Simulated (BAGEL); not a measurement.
**HF/cc-pVDZ (density fitting with qzvpp-jkfit) run of Si2H5OF (SMILES O[SiH2][SiH2]F)**

Aim: the vertical singlet–triplet gap of Si2H5OF at HF/cc-pVDZ (density fitting with qzvpp-jkfit), from 2 runs. 

Program for the calculation: BAGEL 1.2.2.

3 further runs of the same task are left out: 1 that didn't finish, 2 set aside as unsound or not needed.

### 1 The system as given

Si2H5OF has 9 atoms, charge 0, and is taken as a singlet. As SMILES, `O[SiH2][SiH2]F`. The coordinates come from a PBE0-D4/def2-TZVP relaxation. This is one conformer, not always the lowest.

Bond lengths: O1–Si2 1.651 Å, Si2–Si3 2.352 Å, Si3–F4 1.607 Å, O1–H5 0.958 Å, Si2–H6 1.494 Å, Si2–H7 1.483 Å, Si3–H8 1.488 Å, Si3–H9 1.490 Å. Some angles: O1–Si2–Si3 113.4°, Si2–Si3–F4 111.2°, O1–Si2–H6 111.7°, O1–Si2–H7 105.7°, Si3–Si2–H6 106.2°, Si3–Si2–H7 111.0°, Si2–O1–H5 118.1°, Si2–Si3–H8 110.7°, Si2–Si3–H9 111.2°, F4–Si3–H8 107.9°.

### 2 A single-point energy at HF/cc-pVDZ (density fitting with qzvpp-jkfit)

Contents of calc.json:

```json
{ "bagel": [

{
  "title": "molecule",
  "basis": "cc-pvdz.json",
  "df_basis": "qzvpp-jkfit",
  "angstrom": true,
  "geometry": [
    { "atom": "O", "xyz": [      -0.736600,       1.478100,      -1.289100 ] },
    { "atom": "Si", "xyz": [       0.519200,       0.652700,      -0.604800 ] },
    { "atom": "Si", "xyz": [      -0.171900,      -1.086100,       0.820800 ] },
    { "atom": "F", "xyz": [      -0.961500,      -2.225600,       0.008000 ] },
    { "atom": "H", "xyz": [      -1.388700,       1.870700,      -0.707600 ] },
    { "atom": "H", "xyz": [       1.385300,       1.547800,       0.220500 ] },
    { "atom": "H", "xyz": [       1.318300,       0.125300,      -1.737200 ] },
    { "atom": "H", "xyz": [       1.000300,      -1.724100,       1.479000 ] },
    { "atom": "H", "xyz": [      -1.090400,      -0.581300,       1.879500 ] }
  ]
},

{
  "title": "hf"
},

{
  "title": "print",
  "file": "orbitals.molden",
  "orbitals": true
}

]}
```

The basis set cc-pVDZ is read from a file made from the Basis Set Exchange's data (not shown).

Command:

```sh
BAGEL_NUM_THREADS=1 BAGEL calc.json > calc.out
```

What it wrote:

```text
* using 1 threads per process

  ===============================================================
  ===============================================================

  *** Geometry ***

  { "atom" : "O", "xyz" : [     -1.391972,      2.793204,     -2.436046 ] },
  { "atom" : "Si", "xyz" : [      0.981146,      1.233424,     -1.142906 ] },
  { "atom" : "Si", "xyz" : [     -0.324844,     -2.052432,      1.551087 ] },
  { "atom" : "F", "xyz" : [     -1.816972,     -4.205774,      0.015118 ] },
  { "atom" : "H", "xyz" : [     -2.624263,      3.535111,     -1.337170 ] },
  { "atom" : "H", "xyz" : [      2.617838,      2.924918,      0.416685 ] },
  { "atom" : "H", "xyz" : [      2.491226,      0.236783,     -3.282832 ] },
  { "atom" : "H", "xyz" : [      1.890293,     -3.258077,      2.794905 ] },
  { "atom" : "H", "xyz" : [     -2.060557,     -1.098498,      3.551740 ] },

  Number of auxiliary basis functions:      500

  Since a DF basis is specified, we compute 2- and 3-index integrals:
    o Being stored without compression. Storage requirement is 0.032 GB

  Number of basis functions:       89
  Number of electrons      :       50

    * METHOD: MOLECULE                             0.26

  *** RHF ***

  === Nuclear Repulsion ===
   222.2607047634

      * DIIS with orbital gradients will be used.

  === RHF iteration (cc-pvdz.json) ===
      0       -754.88152175          0.01634873           0.08
      1       -755.04929906          0.01180324           0.07
      2       -755.15943334          0.00132177           0.07
      3       -755.16123796          0.00024390           0.07
      4       -755.16129104          0.00007486           0.07
      5       -755.16129563          0.00002702           0.07
      6       -755.16129638          0.00000969           0.07
      7       -755.16129649          0.00000185           0.11
      8       -755.16129650          0.00000064           0.07
      9       -755.16129650          0.00000030           0.07
     10       -755.16129650          0.00000006           0.07
     11       -755.16129650          0.00000001           0.07
     12       -755.16129650          0.00000000           0.07
    * SCF iteration converged.

    * Permanent dipole moment:
           (   -0.108795,    -0.607180,    -0.690414) a.u.

    * METHOD: HF                                   1.17

    * METHOD: PRINT                                0.03

  ===============================================================
```

Wall time 1.7 s (1 thread of AMD EPYC 7B13 (Zen 3), shared host); peak memory 0.13 GiB.

### 3 The triplet

Contents of calc.json:

```json
{ "bagel": [

{
  "title": "molecule",
  "basis": "cc-pvdz.json",
  "df_basis": "qzvpp-jkfit",
  "angstrom": true,
  "geometry": [
    { "atom": "O", "xyz": [   -0.736600,    1.478100,   -1.289100 ] },
    { "atom": "Si", "xyz": [    0.519200,    0.652700,   -0.604800 ] },
    { "atom": "Si", "xyz": [   -0.171900,   -1.086100,    0.820800 ] },
    { "atom": "F", "xyz": [   -0.961500,   -2.225600,    0.008000 ] },
    { "atom": "H", "xyz": [   -1.388700,    1.870700,   -0.707600 ] },
    { "atom": "H", "xyz": [    1.385300,    1.547800,    0.220500 ] },
    { "atom": "H", "xyz": [    1.318300,    0.125300,   -1.737200 ] },
    { "atom": "H", "xyz": [    1.000300,   -1.724100,    1.479000 ] },
    { "atom": "H", "xyz": [   -1.090400,   -0.581300,    1.879500 ] }
  ]
},
{
  "title": "uhf",
  "charge": 0,
  "nopen": 2
},
{
  "title": "print",
  "file": "orbitals.molden",
  "orbitals": true
}

]}
```

The basis set cc-pVDZ is read from a file made from the Basis Set Exchange's data (not shown).

Command:

```sh
BAGEL_NUM_THREADS=1 BAGEL calc.json > calc.out
```

What it wrote:

```text
* using 1 threads per process

  ===============================================================
  ===============================================================

  *** Geometry ***

  { "atom" : "O", "xyz" : [     -1.391972,      2.793204,     -2.436046 ] },
  { "atom" : "Si", "xyz" : [      0.981146,      1.233424,     -1.142906 ] },
  { "atom" : "Si", "xyz" : [     -0.324844,     -2.052432,      1.551087 ] },
  { "atom" : "F", "xyz" : [     -1.816972,     -4.205774,      0.015118 ] },
  { "atom" : "H", "xyz" : [     -2.624263,      3.535111,     -1.337170 ] },
  { "atom" : "H", "xyz" : [      2.617838,      2.924918,      0.416685 ] },
  { "atom" : "H", "xyz" : [      2.491226,      0.236783,     -3.282832 ] },
  { "atom" : "H", "xyz" : [      1.890293,     -3.258077,      2.794905 ] },
  { "atom" : "H", "xyz" : [     -2.060557,     -1.098498,      3.551740 ] },

  Number of auxiliary basis functions:      500

  Since a DF basis is specified, we compute 2- and 3-index integrals:
    o Being stored without compression. Storage requirement is 0.032 GB

  Number of basis functions:       89
  Number of electrons      :       50

    * METHOD: MOLECULE                             0.27

  *** Open-shell HF ***

  === Nuclear Repulsion ===
   222.2607047634

      * DIIS with orbital gradients will be used.

  === UHF iteration (cc-pvdz.json) ===
      0       -754.61253514          0.03272429           0.17
      1       -754.76306693          0.02891222           0.15
      2       -754.84748068          0.01947500           0.15
      3       -754.93785308          0.00203494           0.17
      4       -754.94083794          0.00100904           0.16
      5       -754.94166020          0.00052073           0.15
      6       -754.94202349          0.00019368           0.15
      7       -754.94212122          0.00012359           0.15
      8       -754.94217325          0.00009587           0.15
      9       -754.94222261          0.00008340           0.15
[... 30 lines of this table left out ...]
     40       -754.94282036          0.00000002           0.19
     41       -754.94282036          0.00000001           0.14
     42       -754.94282036          0.00000001           0.14
     43       -754.94282036          0.00000001           0.14
    * SCF iteration converged.

    * S^2 (UHF) is 2.0092

    * Permanent dipole moment:
           (   -0.308524,    -0.924041,    -0.532903) a.u.

    * METHOD: UHF                                  6.89

    * METHOD: PRINT                                0.03

  ===============================================================
```

Run time: 7.5 s. Hardware: 1 thread of AMD EPYC 7B13 (Zen 3), shared host; peak memory 0.13 GiB.

### 4 Results

At HF/cc-pVDZ (density fitting with qzvpp-jkfit):

| quantity | value |
| --- | --- |
| singlet: total energy | -755.16130 Eh |
| singlet: dipole moment | 2.35 D |
| singlet: HOMO energy | -10.87 eV |
| singlet: LUMO energy | 2.99 eV |
| singlet: HOMO–LUMO gap | 13.86 eV |
| triplet: total energy | -754.94282 Eh |
| triplet: dipole moment | 2.82 D |
| triplet: ⟨S²⟩ | 2.009 |
| vertical energy of the triplet above the singlet | 5.945 eV |

At this shape the triplet lies 5.95 eV (574 kJ/mol) above the singlet.
